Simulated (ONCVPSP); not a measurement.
# Pseudopotential generation for beryllium: ONCV, PBE

Do these settings give a usable potential? It is generated, then checked for transferability, scattering, ghosts and hardness.

The numbers are computed with ONCVPSP 4.0.1.1 (patched build) (PBE, scalar-relativistic, spin-unpolarised reference atom).

## (1) The design

Typed settings, in words:

```
element                 : beryllium (Be, Z = 4)
type                    : optimised norm-conserving Vanderbilt (ONCV)
frozen core             : none
valence charge          : 4
reference configuration : 1s2 2s2
partial waves           : 1s+2s: rc 0.90 bohr, ncon 4, nbas 8, qcut 17.2 1/bohr, 3 projectors, debl 2.7 Ha; p scattering state at 0.16 Ha: rc 0.70 bohr, ncon 3, nbas 7, qcut 12.8 1/bohr, 2 projectors, debl 2.7 Ha; d scattering state at 0.36 Ha: rc 0.95 bohr, ncon 5, nbas 9, qcut 10.3 1/bohr, 2 projectors, debl 0.4 Ha
local potential         : polynomial inside 0.60 bohr (lpopt 4, dvloc0 -1 Ha)
core correction         : not asked for
```

The outer shells as boxes (Hund's rule for the drawing; the calculation is spin-unpolarised):

```
1s [↑↓]
2s [↑↓]
```

The nodes and maxima of the atom's own shells, from an earlier all-electron run, set the scale for the radii.

All-electron outer shells of the reference configuration (PBE, scalar-relativistic, ld1.x):

```json
{"shell": "1s", "level (eV)": "-106.21", "outermost node (bohr)": "–", "outermost maximum (bohr)": "0.27"}
{"shell": "2s", "level (eV)": "-5.61", "outermost node (bohr)": "0.59", "outermost maximum (bohr)": "2.04"}
{"shell": "2p", "level (eV)": "-2.02", "outermost node (bohr)": "–", "outermost maximum (bohr)": "2.28"}
```

## (2) The generation run

Contents of Be.dat:

```
# ATOM AND REFERENCE CONFIGURATION
# atsym  z   nc   nv     iexc    psfile
  Be 4.00    0    2        4      upf
#
#   n    l    f
    1    0    2.00
    2    0    2.00
#
# PSEUDOPOTENTIAL AND OPTIMIZATION
# lmax
    2
#
#   l,   rc,      ep,       ncon, nbas, qcut
    0    0.90    0.00    4    8   17.20
    1    0.70    0.16    3    7   12.80
    2    0.95    0.36    5    9   10.30
#
# LOCAL POTENTIAL
# lloc, lpopt,  rc(5),   dvloc0
    4    4    0.60   -1.00
#
# VANDERBILT-KLEINMAN-BYLANDER PROJECTORs
# l, nproj, debl
    0    3    2.70
    1    2    2.70
    2    2    0.40
#
# MODEL CORE CHARGE
# icmod, fcfact, rcfact
    0    0.00    0.00
#
# LOG DERIVATIVE ANALYSIS
# epsh1, epsh2, depsh
   -5.00    5.00    0.04
#
# OUTPUT GRID
# rlmax, drl
    6.00    0.01
#
# TEST CONFIGURATIONS
# ncnf
    4
# nvcnf
#   n    l    f
    2
    1    0    2.00
    2    0    1.00
#
    2
    1    0    2.00
    2    0    0.00
#
    2
    1    0    2.00
    2    0    1.50
#
    3
    1    0    2.00
    2    0    0.00
    2    1    2.00
#
```

Started as:

```bash
$ oncvpsp.x < Be.dat > Be.out
```

What the program wrote to Be.out (without the consistency checks and plot data):

```text
ONCVPSP  (Optimized Norm-Conservinng Vanderbilt PSeudopotential)
scalar-relativistic version 4.0.1.1, modified

#   n    l    f        energy (Ha)
    1    0    2.00    -3.9032592E+00
    2    0    2.00    -2.0615309E-01

Reference configufation results
  iterations    23
  all-electron total energy (Ha)   -1.46328711D+01

Begin loop to  construct optimized pseudo wave functions
and semi-local pseudopoentials for all angular momenta

   Wellstate for l =  0  n =  3
     eigenvalue =   2.4938
     asymptotic potential =   2.9938
     half-point radius =  2.1559

Calculating optimized projector #   1

 for l=   0

    Fraction of norm inside rc  0.948439
    Optimizing pswf for qcut=  17.21 a_B^-1,  ecut= 148.12 Ha
    Residual kinetic energy error=  9.52D-09 Ha

    Energy error per electron        Cutoff
         Ha          eV             Ha
         0.01000     0.27211       64.02
         0.00100     0.02721       81.47
         0.00010     0.00272       96.96
         0.00001     0.00027      109.97

Calculating optimized projector #   2

 for l=   0

    Fraction of norm inside rc  0.026480
    Optimizing pswf for qcut=  17.21 a_B^-1,  ecut= 148.12 Ha
    Residual kinetic energy error=  3.82D-08 Ha

    Energy error per electron        Cutoff
         Ha          eV             Ha
         0.01000     0.27211       40.42
         0.00100     0.02721       64.22
         0.00010     0.00272       83.81
         0.00001     0.00027       98.69

Calculating optimized projector #   3

 for l=   0

    Fraction of norm inside rc  0.068739
    Optimizing pswf for qcut=  17.21 a_B^-1,  ecut= 148.12 Ha
    Residual kinetic energy error=  5.10D-08 Ha

    Energy error per electron        Cutoff
         Ha          eV             Ha
         0.01000     0.27211       53.00
         0.00100     0.02721       76.52
         0.00010     0.00272       95.10
         0.00001     0.00027      108.89

   Wellstate for l =  1  n =  2
     eigenvalue =   0.1600
     asymptotic potential =   0.6600
     half-point radius =  2.5691

   Wellstate for l =  1  n =  3
     eigenvalue =   2.8600
     asymptotic potential =   3.3600
     half-point radius =  1.8956

Calculating optimized projector #   1

 for l=   1

    Fraction of norm inside rc  0.038634
    Optimizing pswf for qcut=  12.80 a_B^-1,  ecut=  81.90 Ha
    Residual kinetic energy error=  2.43D-06 Ha

    Energy error per electron        Cutoff
         Ha          eV             Ha
         0.01000     0.27211       14.19
         0.00100     0.02721       33.92
         0.00010     0.00272       58.11
         0.00001     0.00027       73.76

Calculating optimized projector #   2

 for l=   1

    Fraction of norm inside rc  0.082891
    Optimizing pswf for qcut=  12.80 a_B^-1,  ecut=  81.90 Ha
    Residual kinetic energy error=  1.78D-05 Ha

    Energy error per electron        Cutoff
         Ha          eV             Ha
         0.01000     0.27211       25.76
         0.00100     0.02721       49.08
         0.00010     0.00272       69.87
         0.00001     0.00027       86.55

   Wellstate for l =  2  n =  3
     eigenvalue =   0.3600
     asymptotic potential =   0.8600
     half-point radius =  5.6750

   Wellstate for l =  2  n =  4
     eigenvalue =   0.7600
     asymptotic potential =   1.2600
     half-point radius =  6.3667

Calculating optimized projector #   1

 for l=   2

    Fraction of norm inside rc  0.001146
    Optimizing pswf for qcut=  10.31 a_B^-1,  ecut=  53.20 Ha
    Residual kinetic energy error=  1.19D-07 Ha

    Energy error per electron        Cutoff
         Ha          eV             Ha
         0.01000     0.27211        1.71
         0.00100     0.02721        3.68
         0.00010     0.00272        9.37
         0.00001     0.00027       20.52

Calculating optimized projector #   2

 for l=   2

    Fraction of norm inside rc  0.002452
    Optimizing pswf for qcut=  10.31 a_B^-1,  ecut=  53.20 Ha
    Residual kinetic energy error=  2.34D-07 Ha

    Energy error per electron        Cutoff
         Ha          eV             Ha
         0.01000     0.27211        2.58
         0.00100     0.02721        5.36
         0.00010     0.00272       13.53
         0.00001     0.00027       24.61

Construct Vanderbilt / Kleinmman-Bylander projectors

B matrix Hermiticity error, ll=   0
   1   2    1.4975E-04
   1   3   -3.7919E-04
   2   3    4.5037E-05

  Orthonormal projector coefficients -1.6127E+01 -7.6375E+00 -1.5635E+00

B matrix Hermiticity error, ll=   1
   1   2    3.8619E-05

  Orthonormal projector coefficients -4.0877E+00 -1.1645E+00

B matrix Hermiticity error, ll=   2
   1   2    7.9050E-08

  Orthonormal projector coefficients -1.5987E+02 -1.6936E+00

Pseudoatom total energy  -14.380851

Diagnostic tests using Vanderbilt-Kleinman-Bylander pseudopotentials
  1 or more projectors used as specified by nproj input data

   l    rcore       rmatch      e in        delta e   norm test  slope test

   0   0.9004558   0.9277956  -3.9032592  -0.0000009   1.0001063   1.0000899
   0   0.9004558   0.9277956  -0.2061531   0.0000022   1.0000188   1.0000274
   0   0.9004558   0.9277956   2.4938469   0.0000031   1.0001968   1.0001968

   1   0.7004018   0.7216675   0.1600000  -0.0000907   1.0000979   1.0000979
   1   0.7004018   0.7216675   2.8600000  -0.0000332   1.0001450   1.0001450

   2   0.9502639   0.9791160   0.3600000  -0.0000383   1.0000589   1.0000589
   2   0.9502639   0.9791160   0.7600000  -0.0000366   1.0000647   1.0000647

 Testing for bound ghosts
   n   l    E NL Schr. Eq   E Basis Diag.   E Cutoff

   1   0       -3.903260       -3.903190    431.08
   2   0       -0.206151        0.278907    431.08

   2   1       -0.074167        0.839234    447.46

 Testing for highly-localized positive-energy ghosts
       l    <radius>/rc     E Basis Diag.   E Cutoff

       2        0.928022      123.942348    486.19  WARNING - GHOST(+)

       2        0.482613      205.512646    486.19  WARNING - GHOST(+)

Test configuration 0

   n   l     f        eae           eps        diff
   1   0  2.0000   -3.90325919   -3.90326006   -8.61D-07
   2   0  2.0000   -0.20615309   -0.20615088    2.21D-06

    Total energies and differences
      AE_ref= -1.46328711D+01  AE_tst= -1.46328711D+01  dif=  0.00D+00
      PS_ref= -1.43808513D+01  PS_tst= -1.43808513D+01  dif=  7.11D-15
      PSP excitation error= -7.11D-15

Test configuration 1

   n   l     f        eae           eps        diff
   1   0  2.0000   -4.32864212   -4.32707988    1.56D-03
   2   0  1.0000   -0.50348368   -0.50343217    5.15D-05

    Total energies and differences
      AE_ref= -1.46328711D+01  AE_tst= -1.42818952D+01  dif=  3.51D-01
      PS_ref= -1.43808513D+01  PS_tst= -1.40298925D+01  dif=  3.51D-01
      PSP excitation error=  1.70D-05

Test configuration 2

   n   l     f        eae           eps        diff
   1   0  2.0000   -4.86129754   -4.85670559    4.59D-03

    Total energies and differences
      AE_ref= -1.46328711D+01  AE_tst= -1.36223199D+01  dif=  1.01D+00
      PS_ref= -1.43808513D+01  PS_tst= -1.33704391D+01  dif=  1.01D+00
      PSP excitation error=  1.39D-04

Test configuration 3

   n   l     f        eae           eps        diff
   1   0  2.0000   -4.10095771   -4.10035306    6.05D-04
   2   0  1.5000   -0.34904321   -0.34902738    1.58D-05

    Total energies and differences
      AE_ref= -1.46328711D+01  AE_tst= -1.44946650D+01  dif=  1.38D-01
      PS_ref= -1.43808513D+01  PS_tst= -1.42426479D+01  dif=  1.38D-01
      PSP excitation error=  2.72D-06

Test configuration 4

   n   l     f        eae           eps        diff
   1   0  2.0000   -4.00010063   -3.99487416    5.23D-03
   2   1  2.0000   -0.10800269   -0.10800024    2.45D-06

    Total energies and differences
      AE_ref= -1.46328711D+01  AE_tst= -1.43663902D+01  dif=  2.66D-01
      PS_ref= -1.43808513D+01  PS_tst= -1.41145158D+01  dif=  2.66D-01
      PSP excitation error=  1.45D-04
```

Run time: 4.7 s. Hardware: 1 thread of Neoverse-V1, shared host.

All-electron and pseudo partial waves u(r) = r·R(r), from the program's wave files:

| r (bohr) | 1s AE | 1s PS |
| --- | --- | --- |
| 0.047 | 0.5713 | 0.3624 |
| 0.095 | 0.9552 | 0.7049 |
| 0.142 | 1.1880 | 0.9901 |
| 0.190 | 1.3205 | 1.2136 |
| 0.237 | 1.3771 | 1.3587 |
| 0.285 | 1.3825 | 1.4333 |
| 0.332 | 1.3522 | 1.4423 |
| 0.380 | 1.2973 | 1.4008 |
| 0.427 | 1.2286 | 1.3254 |
| 0.475 | 1.1495 | 1.2279 |
| 0.522 | 1.0680 | 1.1246 |
| 0.570 | 0.9838 | 1.0199 |
| 0.617 | 0.9027 | 0.9232 |
| 0.665 | 0.8228 | 0.8327 |
| 0.712 | 0.7485 | 0.7525 |
| 0.760 | 0.6772 | 0.6784 |
| 0.807 | 0.6122 | 0.6123 |
| 0.855 | 0.5507 | 0.5506 |
| 0.902 | 0.4953 | 0.4952 |
| 0.950 | 0.4435 | 0.4434 |
| 0.997 | 0.3973 | 0.3972 |
| 1.045 | 0.3544 | 0.3544 |
| 1.092 | 0.3166 | 0.3166 |
| 1.140 | 0.2818 | 0.2818 |
| 1.187 | 0.2513 | 0.2513 |
| 1.235 | 0.2234 | 0.2233 |

## (3) The configuration tests of the same run

The tests as a table, with energies relative to 1s2 2s2.

| valence configuration | charge | ΔE all-electron (eV) | error AE − PS (meV) |
| --- | --- | --- | --- |
| 1s2 2s1 | +1 | 9.551 | +0.5 |
| 1s2 2s0 | +2 | 27.498 | +3.8 |
| 1s2 2s1.5 | +0.5 | 3.761 | +0.1 |
| 1s2 2s0 2p2 | 0 | 7.251 | +3.9 |

## (4) Logarithmic derivatives

Taken from the files of the generation run. The phase is arctan(r·R′/R) of the radial function R, unwrapped, with energies in Ha. A pole is an energy at which the radial function vanishes at the test radius. The pseudo phase is shifted by a multiple of π to meet the all-electron one at the reference energy. Levels narrower than the energy grid can be missing from the poles. The last column is the largest difference on the grid between −0.5 and +0.5 Ha.

```tsv
channel	radius (bohr)	reference (Ha)	poles AE	poles PS	window around the reference with phases within 0.05 rad (Ha)	largest difference near zero (rad)
s	0.91	-0.21	-3.24	-3.24	the whole range	0.000
p	0.71	0.16	none	none	the whole range	0.000
d	0.96	0.36	none	none	the whole range	0.000
```

Phases (rad) along the scan:

| E (Ha) | p AE | p PS | s AE | s PS |
| --- | --- | --- | --- | --- |
| -4.96 | 0.897 | 0.897 | 0.074 | 0.074 |
| -4.48 | 0.858 | 0.858 | -0.641 | -0.641 |
| -4.00 | 0.813 | 0.813 | -1.185 | -1.185 |
| -3.52 | 0.762 | 0.762 | -1.468 | -1.468 |
| -3.04 | 0.704 | 0.704 | -1.631 | -1.631 |
| -2.56 | 0.636 | 0.636 | -1.743 | -1.743 |
| -2.08 | 0.558 | 0.558 | -1.831 | -1.831 |
| -1.60 | 0.469 | 0.469 | -1.910 | -1.910 |
| -1.12 | 0.366 | 0.366 | -1.989 | -1.989 |
| -0.64 | 0.249 | 0.249 | -2.072 | -2.072 |
| -0.16 | 0.119 | 0.119 | -2.167 | -2.167 |
| 0.32 | -0.021 | -0.021 | -2.279 | -2.279 |
| 0.80 | -0.167 | -0.167 | -2.418 | -2.418 |
| 1.28 | -0.314 | -0.314 | -2.593 | -2.593 |
| 1.76 | -0.455 | -0.455 | -2.809 | -2.809 |
| 2.24 | -0.586 | -0.586 | -3.062 | -3.062 |
| 2.72 | -0.704 | -0.704 | -3.330 | -3.330 |
| 3.20 | -0.808 | -0.808 | -3.580 | -3.580 |
| 3.68 | -0.900 | -0.900 | -3.791 | -3.791 |
| 4.16 | -0.980 | -0.980 | -3.958 | -3.958 |
| 4.64 | -1.049 | -1.049 | -4.088 | -4.088 |

## (5) Plane-wave cutoff and ghosts

From the same output: the cutoffs (Ha) at which the residual kinetic energy of the hardest occupied pseudo-wave falls to 1 and 0.1 mHa per electron are 81 Ha and 97 Ha.

The program's own ghost test: no bound ghost flagged; GHOST(+) flagged for d at 3372.6 eV, d at 5592.3 eV.

Cutoff (Ha) at which the first wave of each channel reaches a given error (Ha per electron):

| error | s | p | d |
| --- | --- | --- | --- |
| 1.0e-02 | 64.0 | 14.2 | 1.7 |
| 3.2e-03 | 73.3 | 22.6 | 2.5 |
| 1.0e-03 | 81.5 | 33.9 | 3.7 |
| 3.2e-04 | 89.6 | 47.0 | 5.8 |
| 1.0e-04 | 97.0 | 58.1 | 9.4 |
| 3.2e-05 | 103.8 | 67.3 | 14.8 |
| 1.0e-05 | 110.0 | 73.8 | 20.5 |

## (6) Results

| quantity | value |
| --- | --- |
| cutoffs for 1 and 0.1 mHa per electron, occupied waves | 81 Ha and 97 Ha |
| bound ghosts | none found |
| GHOST(+) flags | d at 3373 eV, d at 5592 eV |
| largest test error (AE − PS) | +3.9 meV, for 1s2 2s0 2p2 |
| largest phase difference near zero energy, channels read | 0.000 rad |

What this shows: By total energies transferability is very good: the largest error is 3.9 meV on 7.3 eV, for 1s2 2s0 2p2. By its cutoff, 81 Ha for the looser tolerance, it is very hard. At the looser tolerance the 1s wave is the slowest; 2s needs 64 Ha. The program's ghost test flags no bound state. Near zero energy the phases of the channels with partial waves agree within 0.001 rad. The program also flags highly localised states, GHOST(+) (d). All of this concerns the isolated atom, not yet a solid.
